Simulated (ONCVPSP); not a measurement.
# Tin: generating and testing an ONCV potential

Task: generate the file, and judge it by its errors in other configurations, its logarithmic derivatives, its ghosts and its cutoff.

The numbers are computed with ONCVPSP 4.0.1.1 (patched build) (PBE, scalar-relativistic, spin-unpolarised reference atom).

## Step 1: The design

The settings as typed:

| Item | Value |
| --- | --- |
| element | tin (Sn, Z = 50) |
| type | optimised norm-conserving Vanderbilt (ONCV) |
| frozen core | [Ar] 3d10 |
| valence charge | 22 |
| reference configuration | 4s2 4p6 4d10 5s2 5p2 |
| partial waves | 4s+5s: rc 1.55 bohr, ncon 4, nbas 8, qcut 9.9 1/bohr, 3 projectors, debl 1.2 Ha; 4p+5p: rc 0.88 bohr, ncon 4, nbas 7, qcut 9.4 1/bohr, 3 projectors, debl 3.8 Ha; 4d: rc 1.35 bohr, ncon 4, nbas 9, qcut 10.9 1/bohr, 1 projector |
| local potential | polynomial inside 0.88 bohr (lpopt 5, dvloc0 3 Ha) |
| core correction | Teter function, fcfact 1.75, rcfact 1.35 |

An earlier all-electron run gives the scale for the radii.

All-electron outer shells of the reference configuration (PBE, scalar-relativistic, ld1.x):

```json
{"shell": "3p", "level (eV)": "-698.81", "outermost node (bohr)": "0.14", "outermost maximum (bohr)": "0.30"}
{"shell": "3d", "level (eV)": "-473.43", "outermost node (bohr)": "–", "outermost maximum (bohr)": "0.25"}
{"shell": "4s", "level (eV)": "-133.93", "outermost node (bohr)": "0.40", "outermost maximum (bohr)": "0.74"}
{"shell": "4p", "level (eV)": "-89.70", "outermost node (bohr)": "0.41", "outermost maximum (bohr)": "0.79"}
{"shell": "4d", "level (eV)": "-25.84", "outermost node (bohr)": "0.39", "outermost maximum (bohr)": "0.88"}
{"shell": "5s", "level (eV)": "-10.55", "outermost node (bohr)": "0.98", "outermost maximum (bohr)": "2.01"}
{"shell": "5p", "level (eV)": "-3.69", "outermost node (bohr)": "1.09", "outermost maximum (bohr)": "2.55"}
```

## Step 2: The generation run

Contents of Sn.dat:

```
# ATOM AND REFERENCE CONFIGURATION
# atsym  z   nc   nv     iexc    psfile
  Sn 50.00    6    5        4      upf
#
#   n    l    f
    1    0    2.00
    2    0    2.00
    2    1    6.00
    3    0    2.00
    3    1    6.00
    3    2   10.00
    4    0    2.00
    4    1    6.00
    4    2   10.00
    5    0    2.00
    5    1    2.00
#
# PSEUDOPOTENTIAL AND OPTIMIZATION
# lmax
    2
#
#   l,   rc,      ep,       ncon, nbas, qcut
    0    1.55    0.00    4    8    9.90
    1    0.88    0.00    4    7    9.40
    2    1.35    0.00    4    9   10.90
#
# LOCAL POTENTIAL
# lloc, lpopt,  rc(5),   dvloc0
    4    5    0.88    3.00
#
# VANDERBILT-KLEINMAN-BYLANDER PROJECTORs
# l, nproj, debl
    0    3    1.20
    1    3    3.80
    2    1    1.70
#
# MODEL CORE CHARGE
# icmod, fcfact, rcfact
    3    1.75    1.35
#
# LOG DERIVATIVE ANALYSIS
# epsh1, epsh2, depsh
   -6.00    5.00    0.04
#
# OUTPUT GRID
# rlmax, drl
    6.00    0.01
#
# TEST CONFIGURATIONS
# ncnf
    4
# nvcnf
#   n    l    f
    5
    4    0    2.00
    4    1    6.00
    4    2   10.00
    5    0    2.00
    5    1    1.00
#
    5
    4    0    2.00
    4    1    6.00
    4    2   10.00
    5    0    2.00
    5    1    0.00
#
    5
    4    0    2.00
    4    1    6.00
    4    2   10.00
    5    0    1.00
    5    1    0.00
#
    5
    4    0    2.00
    4    1    6.00
    4    2   10.00
    5    0    0.00
    5    1    4.00
#
```

Command:

```console
$ oncvpsp.x < Sn.dat > Sn.out
```

What the program wrote to Sn.out (without the consistency checks and plot data):

```text
ONCVPSP  (Optimized Norm-Conservinng Vanderbilt PSeudopotential)
scalar-relativistic version 4.0.1.1, modified

#   n    l    f        energy (Ha)
    1    0    2.00    -1.0662547E+03
    2    0    2.00    -1.6096598E+02
    2    1    6.00    -1.4449653E+02
    3    0    2.00    -3.1062333E+01
    3    1    6.00    -2.5680795E+01
    3    2   10.00    -1.7397997E+01
    4    0    2.00    -4.9218508E+00
    4    1    6.00    -3.2964217E+00
    4    2   10.00    -9.4956597E-01
    5    0    2.00    -3.8767815E-01
    5    1    2.00    -1.3576403E-01

Reference configufation results
  iterations    25
  all-electron total energy (Ha)   -6.17720227D+03

Begin loop to  construct optimized pseudo wave functions
and semi-local pseudopoentials for all angular momenta

   Wellstate for l =  0  n =  6
     eigenvalue =   0.8123
     asymptotic potential =   1.3123
     half-point radius =  3.7000

Calculating optimized projector #   1

 for l=   0

    Fraction of norm inside rc  0.985397
    Optimizing pswf for qcut=   9.91 a_B^-1,  ecut=  49.08 Ha
    Residual kinetic energy error=  3.17D-08 Ha

    Energy error per electron        Cutoff
         Ha          eV             Ha
         0.01000     0.27211       20.82
         0.00100     0.02721       28.49
         0.00010     0.00272       34.48
         0.00001     0.00027       39.17

Calculating optimized projector #   2

 for l=   0

    Fraction of norm inside rc  0.134861
    Optimizing pswf for qcut=   9.91 a_B^-1,  ecut=  49.08 Ha
    Residual kinetic energy error=  9.25D-08 Ha

    Energy error per electron        Cutoff
         Ha          eV             Ha
         0.01000     0.27211       18.46
         0.00100     0.02721       28.30
         0.00010     0.00272       35.38
         0.00001     0.00027       40.89

Calculating optimized projector #   3

 for l=   0

    Fraction of norm inside rc  0.104341
    Optimizing pswf for qcut=   9.91 a_B^-1,  ecut=  49.08 Ha
    Residual kinetic energy error=  1.39D-07 Ha

    Energy error per electron        Cutoff
         Ha          eV             Ha
         0.01000     0.27211       18.93
         0.00100     0.02721       28.95
         0.00010     0.00272       36.10
         0.00001     0.00027       41.64

   Wellstate for l =  1  n =  6
     eigenvalue =   3.6642
     asymptotic potential =   4.1642
     half-point radius =  2.1630

Calculating optimized projector #   1

 for l=   1

    Fraction of norm inside rc  0.532070
    Optimizing pswf for qcut=   9.38 a_B^-1,  ecut=  43.99 Ha
    Residual kinetic energy error=  9.54D-03 Ha

    Energy error per electron        Cutoff
         Ha          eV             Ha
         0.01000     0.27211       43.73
         0.00100     0.02721      146.64
         0.00010     0.00272      185.28
         0.00001     0.00027      215.78

Calculating optimized projector #   2

 for l=   1

    Fraction of norm inside rc  0.024379
    Optimizing pswf for qcut=   9.38 a_B^-1,  ecut=  43.99 Ha
    Residual kinetic energy error=  8.13D-04 Ha

    Energy error per electron        Cutoff
         Ha          eV             Ha
         0.01000     0.27211       14.42
         0.00100     0.02721       42.51
         0.00010     0.00272      144.17
         0.00001     0.00027      256.71

Calculating optimized projector #   3

 for l=   1

    Fraction of norm inside rc  0.042482
    Optimizing pswf for qcut=   9.38 a_B^-1,  ecut=  43.99 Ha
    Residual kinetic energy error=  3.59D-03 Ha

    Energy error per electron        Cutoff
         Ha          eV             Ha
         0.01000     0.27211       34.35
         0.00100     0.02721       81.70
         0.00010     0.00272      167.70
         0.00001     0.00027      340.68

Calculating optimized projector #   1

 for l=   2

    Fraction of norm inside rc  0.754905
    Optimizing pswf for qcut=  10.90 a_B^-1,  ecut=  59.46 Ha
    Residual kinetic energy error=  1.14D-06 Ha

    Energy error per electron        Cutoff
         Ha          eV             Ha
         0.01000     0.27211       33.81
         0.00100     0.02721       42.21
         0.00010     0.00272       49.06
         0.00001     0.00027       54.44

Construct Vanderbilt / Kleinmman-Bylander projectors

B matrix Hermiticity error, ll=   0
   1   2    8.2022E-04
   1   3   -8.9465E-04
   2   3    7.5223E-05

  Orthonormal projector coefficients  2.3275E+01  5.7136E+00  7.5759E-01

B matrix Hermiticity error, ll=   1
   1   2    4.1151E-04
   1   3   -1.3997E-03
   2   3    1.9043E-04

  Orthonormal projector coefficients -2.1660E+02  1.6360E+01  2.4564E+00

Model core correction analysis
  based on d2Exc/dn_idn_j

d2excae - all-electron derivatives

   -3.540356D-02   -3.215368D-02   -2.363178D-02   -2.442210D-03
   -1.209593D-03
   -3.215380D-02   -3.032038D-02   -2.383327D-02   -2.851232D-03
   -1.253863D-03
   -2.363196D-02   -2.383336D-02   -2.243287D-02   -6.464455D-03
   -2.778166D-03
   -2.442141D-03   -2.851067D-03   -6.464000D-03   -2.582031D-02
   -2.049518D-02
   -1.209594D-03   -1.253824D-03   -2.777884D-03   -2.049358D-02
   -2.344437D-02

d2excps - pseudofunction derivatives with no core correction

   -5.096965D-02   -3.410085D-02   -2.429052D-02   -4.230712D-03
   -1.485345D-03
   -3.410229D-02   -3.309567D-02   -2.593702D-02   -3.041250D-03
   -1.423419D-03
   -2.429121D-02   -2.593714D-02   -2.381797D-02   -6.542230D-03
   -2.896308D-03
   -4.231695D-03   -3.041092D-03   -6.541777D-03   -2.598943D-02
   -2.051186D-02
   -1.485464D-03   -1.423386D-03   -2.896028D-03   -2.051026D-02
   -2.345390D-02

rms 2nd derivative error    3.322558E-03

rmatch, rhocmatch    0.5447   40.0778

Teter function model core charge with specified parameters

d2excps - pseudofunction derivatives with core correction

   -3.674610D-02   -3.110836D-02   -2.297297D-02   -2.810962D-03
   -1.274654D-03
   -3.110841D-02   -3.134627D-02   -2.494255D-02   -2.767251D-03
   -1.313574D-03
   -2.297308D-02   -2.494265D-02   -2.323253D-02   -6.426269D-03
   -2.833803D-03
   -2.810905D-03   -2.767081D-03   -6.425813D-03   -2.584704D-02
   -2.049245D-02
   -1.274655D-03   -1.313537D-03   -2.833521D-03   -2.049085D-02
   -2.344714D-02

rms 2nd derivative error    6.105918E-04

Pseudoatom total energy -214.383676

Diagnostic tests using Vanderbilt-Kleinman-Bylander pseudopotentials
  1 or more projectors used as specified by nproj input data

   l    rcore       rmatch      e in        delta e   norm test  slope test

   0   1.5515489   1.5986573  -4.9218508   0.0000062   1.0003049   1.0002702
   0   1.5515489   1.5986573  -0.3876781   0.0000039   1.0000450   1.0000331
   0   1.5515489   1.5986573   0.8123218   0.0000302   1.0002505   1.0002505

   1   0.8842097   0.9110563  -3.2964217  -0.0000794   1.0002588   1.0003590
   1   0.8842097   0.9110563  -0.1357640   0.0000107   1.0001701   1.0001827
   1   0.8842097   0.9110563   3.6642360   0.0000525   1.0008968   1.0008968

   2   1.3521097   1.3931627  -0.9495660  -0.0000108   0.9999956   1.0000176

 Testing for bound ghosts
   n   l    E NL Schr. Eq   E Basis Diag.   E Cutoff

   1   0       -4.921845       -4.921843    146.25
   2   0       -0.387674       -0.362423    146.25

       1                      -43.691214    385.98  WARNING - GHOST(-)
   2   1       -3.296501       -3.294263    385.98
   3   1       -0.135753        0.869242    385.98

   3   2       -0.949577       -0.948888    188.69

 Testing for highly-localized positive-energy ghosts
       l    <radius>/rc     E Basis Diag.   E Cutoff

       0        0.502540       16.067343    146.25  WARNING - GHOST(+)

Test configuration 0

   n   l     f        eae           eps        diff
   1   0  2.0000-1066.25467375
   2   0  2.0000 -160.96597558
   2   1  6.0000 -144.49652697
   3   0  2.0000  -31.06233310
   3   1  6.0000  -25.68079503
   3   2 10.0000  -17.39799707
   4   0  2.0000   -4.92185075   -4.92184454    6.21D-06
   4   1  6.0000   -3.29642165   -3.29650104   -7.94D-05
   4   2 10.0000   -0.94956597   -0.94957675   -1.08D-05
   5   0  2.0000   -0.38767815   -0.38767428    3.86D-06
   5   1  2.0000   -0.13576403   -0.13575328    1.07D-05

    Total energies and differences
      AE_ref= -6.17720227D+03  AE_tst= -6.17720227D+03  dif=  0.00D+00
      PS_ref= -2.14383676D+02  PS_tst= -2.14383676D+02  dif= -2.84D-14
      PSP excitation error=  2.84D-14

Test configuration 1

   n   l     f        eae           eps        diff
   1   0  2.0000-1066.55068153
   2   0  2.0000 -161.26053810
   2   1  6.0000 -144.79125816
   3   0  2.0000  -31.35649982
   3   1  6.0000  -25.97497354
   3   2 10.0000  -17.69213282
   4   0  2.0000   -5.21546190   -5.21537527    8.66D-05
   4   1  6.0000   -3.59004514   -3.59008383   -3.87D-05
   4   2 10.0000   -1.24234697   -1.24235170   -4.73D-06
   5   0  2.0000   -0.65457098   -0.65455727    1.37D-05
   5   1  1.0000   -0.37688501   -0.37686560    1.94D-05

    Total energies and differences
      AE_ref= -6.17720227D+03  AE_tst= -6.17694963D+03  dif=  2.53D-01
      PS_ref= -2.14383676D+02  PS_tst= -2.14130989D+02  dif=  2.53D-01
      PSP excitation error= -4.48D-05

Test configuration 2

   n   l     f        eae           eps        diff
   1   0  2.0000-1066.90399174
   2   0  2.0000 -161.61071842
   2   1  6.0000 -145.14177741
   3   0  2.0000  -31.70583312
   3   1  6.0000  -26.32432809
   3   2 10.0000  -18.04140377
   4   0  2.0000   -5.56333951   -5.56325847    8.10D-05
   4   1  6.0000   -3.93780369   -3.93778633    1.74D-05
   4   2 10.0000   -1.58788824   -1.58787316    1.51D-05
   5   0  2.0000   -0.95884427   -0.95882576    1.85D-05

    Total energies and differences
      AE_ref= -6.17720227D+03  AE_tst= -6.17643687D+03  dif=  7.65D-01
      PS_ref= -2.14383676D+02  PS_tst= -2.13618128D+02  dif=  7.66D-01
      PSP excitation error= -1.44D-04

Test configuration 3

   n   l     f        eae           eps        diff
   1   0  2.0000-1067.35626714
   2   0  2.0000 -162.05694049
   2   1  6.0000 -145.58836272
   3   0  2.0000  -32.15155356
   3   1  6.0000  -26.77004380
   3   2 10.0000  -18.48691268
   4   0  2.0000   -6.00630796   -6.00790238   -1.59D-03
   4   1  6.0000   -4.38002415   -4.38028679   -2.63D-04
   4   2 10.0000   -2.02354475   -2.02350765    3.71D-05
   5   0  1.0000   -1.32156155   -1.32173589   -1.74D-04

    Total energies and differences
      AE_ref= -6.17720227D+03  AE_tst= -6.17529867D+03  dif=  1.90D+00
      PS_ref= -2.14383676D+02  PS_tst= -2.12479647D+02  dif=  1.90D+00
      PSP excitation error= -4.24D-04

Test configuration 4

   n   l     f        eae           eps        diff
   1   0  2.0000-1066.36553921
   2   0  2.0000 -161.07435333
   2   1  6.0000 -144.60472757
   3   0  2.0000  -31.17220968
   3   1  6.0000  -25.79061873
   3   2 10.0000  -17.50762322
   4   0  2.0000   -5.03213137   -5.03446873   -2.34D-03
   4   1  6.0000   -3.40626533   -3.40684294   -5.78D-04
   4   2 10.0000   -1.05463779   -1.05462497    1.28D-05
   5   1  4.0000   -0.17946986   -0.17947082   -9.61D-07

    Total energies and differences
      AE_ref= -6.17720227D+03  AE_tst= -6.17668094D+03  dif=  5.21D-01
      PS_ref= -2.14383676D+02  PS_tst= -2.13862113D+02  dif=  5.22D-01
      PSP excitation error= -2.32D-04
```

Wall time 7 s (1 thread of Neoverse-N1, shared host).

All-electron and pseudo partial waves u(r) = r·R(r), from the program's wave files:

| r (bohr) | 4s AE | 4s PS |
| --- | --- | --- |
| 0.078 | 0.4700 | 0.1671 |
| 0.155 | -0.1108 | 0.3324 |
| 0.232 | -0.6940 | 0.4969 |
| 0.310 | -0.5969 | 0.6592 |
| 0.388 | -0.1050 | 0.8110 |
| 0.465 | 0.4399 | 0.9426 |
| 0.542 | 0.8748 | 1.0479 |
| 0.620 | 1.1538 | 1.1202 |
| 0.698 | 1.2811 | 1.1534 |
| 0.775 | 1.2936 | 1.1469 |
| 0.852 | 1.2308 | 1.1046 |
| 0.930 | 1.1225 | 1.0312 |
| 1.008 | 0.9935 | 0.9359 |
| 1.085 | 0.8618 | 0.8296 |
| 1.162 | 0.7354 | 0.7197 |
| 1.240 | 0.6181 | 0.6117 |
| 1.318 | 0.5142 | 0.5121 |
| 1.395 | 0.4252 | 0.4247 |
| 1.472 | 0.3494 | 0.3492 |
| 1.550 | 0.2847 | 0.2846 |
| 1.628 | 0.2309 | 0.2309 |
| 1.705 | 0.1872 | 0.1871 |
| 1.782 | 0.1512 | 0.1511 |
| 1.860 | 0.1215 | 0.1214 |
| 1.938 | 0.0973 | 0.0973 |
| 2.015 | 0.0781 | 0.0780 |

Densities times 4π (e/bohr³); a dash where the program caps the true core:

| r (bohr) | pseudo valence | true core | model core |
| --- | --- | --- | --- |
| 0.078 | 10.45 | – | 67.67 |
| 0.232 | 15.41 | – | 51.04 |
| 0.388 | 27.65 | – | 28.35 |
| 0.542 | 39.59 | 41.6 | 11.32 |
| 0.698 | 41.02 | 5.034 | 2.923 |
| 0.852 | 30.38 | 0.5946 | 0.4166 |
| 1.008 | 18.19 | 0.06861 | 0.01517 |
| 1.162 | 10.09 | 0.008344 | 0.0009159 |
| 1.318 | 5.531 | 0.001017 | 0.0007487 |
| 1.472 | 3.172 | 0.0001309 | 1.22e-06 |
| 1.628 | 1.922 | 1.672e-05 | 6.529e-05 |
| 1.782 | 1.255 | 2.255e-06 | 5.402e-06 |
| 1.938 | 0.8674 | 3e-07 | 5.707e-06 |

## Step 3: Transferability, from the output's test configurations

The tests as a table, with energies relative to 4s2 4p6 4d10 5s2 5p2.

```csv
valence configuration,charge,ΔE all-electron (eV),error AE − PS (meV)
4s2 4p6 4d10 5s2 5p1,+1,6.875,-1.2
4s2 4p6 4d10 5s2 5p0,+2,20.828,-3.9
4s2 4p6 4d10 5s1 5p0,+3,51.800,-12
4s2 4p6 4d10 5s0 5p4,0,14.186,-6.3
```

## Step 4: Scattering by logarithmic derivatives

Taken from the files of the generation run. The phase is arctan(r·R′/R) of the radial function R, unwrapped, with energies in Ha. A pole is an energy at which the radial function vanishes at the test radius. The pseudo phase is shifted by a multiple of π to meet the all-electron one at the reference energy. Levels narrower than the energy grid can be missing from the poles. The last column is the largest difference on the grid between −0.5 and +0.5 Ha.

```tsv
channel	radius (bohr)	reference (Ha)	poles AE	poles PS	window around the reference with phases within 0.05 rad (Ha)	largest difference near zero (rad)
s	1.57	-0.39	-4.72	-4.72	the whole range	0.000
p	0.89	-0.14	4.90	4.90	the whole range	0.000
d	1.37	-0.95	0.49	0.49	below 4.1	0.001
```

Phases (rad) along the scan:

| E (Ha) | d AE | d PS | p AE | p PS |
| --- | --- | --- | --- | --- |
| -5.96 | 1.260 | 1.260 | -0.144 | -0.144 |
| -5.40 | 1.232 | 1.231 | -0.394 | -0.394 |
| -4.84 | 1.193 | 1.193 | -0.618 | -0.618 |
| -4.28 | 1.140 | 1.139 | -0.800 | -0.800 |
| -3.72 | 1.060 | 1.059 | -0.944 | -0.944 |
| -3.16 | 0.926 | 0.924 | -1.057 | -1.057 |
| -2.60 | 0.660 | 0.658 | -1.145 | -1.145 |
| -2.04 | 0.067 | 0.064 | -1.216 | -1.216 |
| -1.48 | -0.747 | -0.748 | -1.273 | -1.273 |
| -0.92 | -1.195 | -1.195 | -1.321 | -1.321 |
| -0.36 | -1.404 | -1.404 | -1.361 | -1.361 |
| 0.20 | -1.524 | -1.525 | -1.395 | -1.395 |
| 0.76 | -1.608 | -1.609 | -1.425 | -1.425 |
| 1.32 | -1.677 | -1.679 | -1.451 | -1.451 |
| 1.88 | -1.743 | -1.747 | -1.474 | -1.474 |
| 2.44 | -1.816 | -1.822 | -1.496 | -1.496 |
| 3.00 | -1.906 | -1.917 | -1.515 | -1.515 |
| 3.56 | -2.035 | -2.057 | -1.532 | -1.532 |
| 4.12 | -2.248 | -2.297 | -1.549 | -1.549 |
| 4.68 | -2.642 | -2.754 | -1.565 | -1.565 |

## Step 5: Convergence and ghost test

From the same output: the cutoffs (Ha) at which the residual kinetic energy of the hardest occupied pseudo-wave falls to 1 and 0.1 mHa per electron are 147 Ha and 185 Ha.

The program's own ghost test: GHOST(-) flagged for p at -1188.9 eV; GHOST(+) flagged for s at 437.2 eV.

Cutoff (Ha) at which the first wave of each channel reaches a given error (Ha per electron):

| error | s | p | d |
| --- | --- | --- | --- |
| 1.0e-02 | 20.8 | 43.7 | 33.8 |
| 3.2e-03 | 25.1 | 78.8 | 38.3 |
| 1.0e-03 | 28.5 | 146.6 | 42.2 |
| 3.2e-04 | 31.7 | 170.0 | 45.8 |
| 1.0e-04 | 34.5 | 185.3 | 49.1 |
| 3.2e-05 | 36.9 | 197.6 | 51.8 |
| 1.0e-05 | 39.2 | 215.8 | 54.4 |

## Step 6: What came out

| quantity | value |
| --- | --- |
| cutoffs for 1 and 0.1 mHa per electron, occupied waves | 147 Ha and 185 Ha |
| bound ghosts | p at -1188.90 eV |
| GHOST(+) flags | s at 437 eV |
| largest test error (AE − PS) | -12 meV, for 4s2 4p6 4d10 5s1 5p0 |
| largest phase difference near zero energy, channels read | 0.001 rad |
| rms error of d²Exc/dn², without and with the model core | 3.32 and 0.61 mHa |

A bound ghost (p) makes it unfit for use: electrons can fall into a state that the atom doesn't have. The worst unpolarised test, 4s2 4p6 4d10 5s1 5p0, is off by 12 meV on 51.8 eV; by total energies transferability rates as good. Atomic tests can pass in spite of a ghost, since they solve only for the levels asked. It counts as very hard, with 147 Ha needed at the looser tolerance. At the looser tolerance the 4p wave is the slowest; 5p needs 43 Ha. Near zero energy the phases of the channels with partial waves agree within 0.001 rad. The program also flags highly localised states, GHOST(+) (s). All of this concerns the isolated atom, not yet a solid.
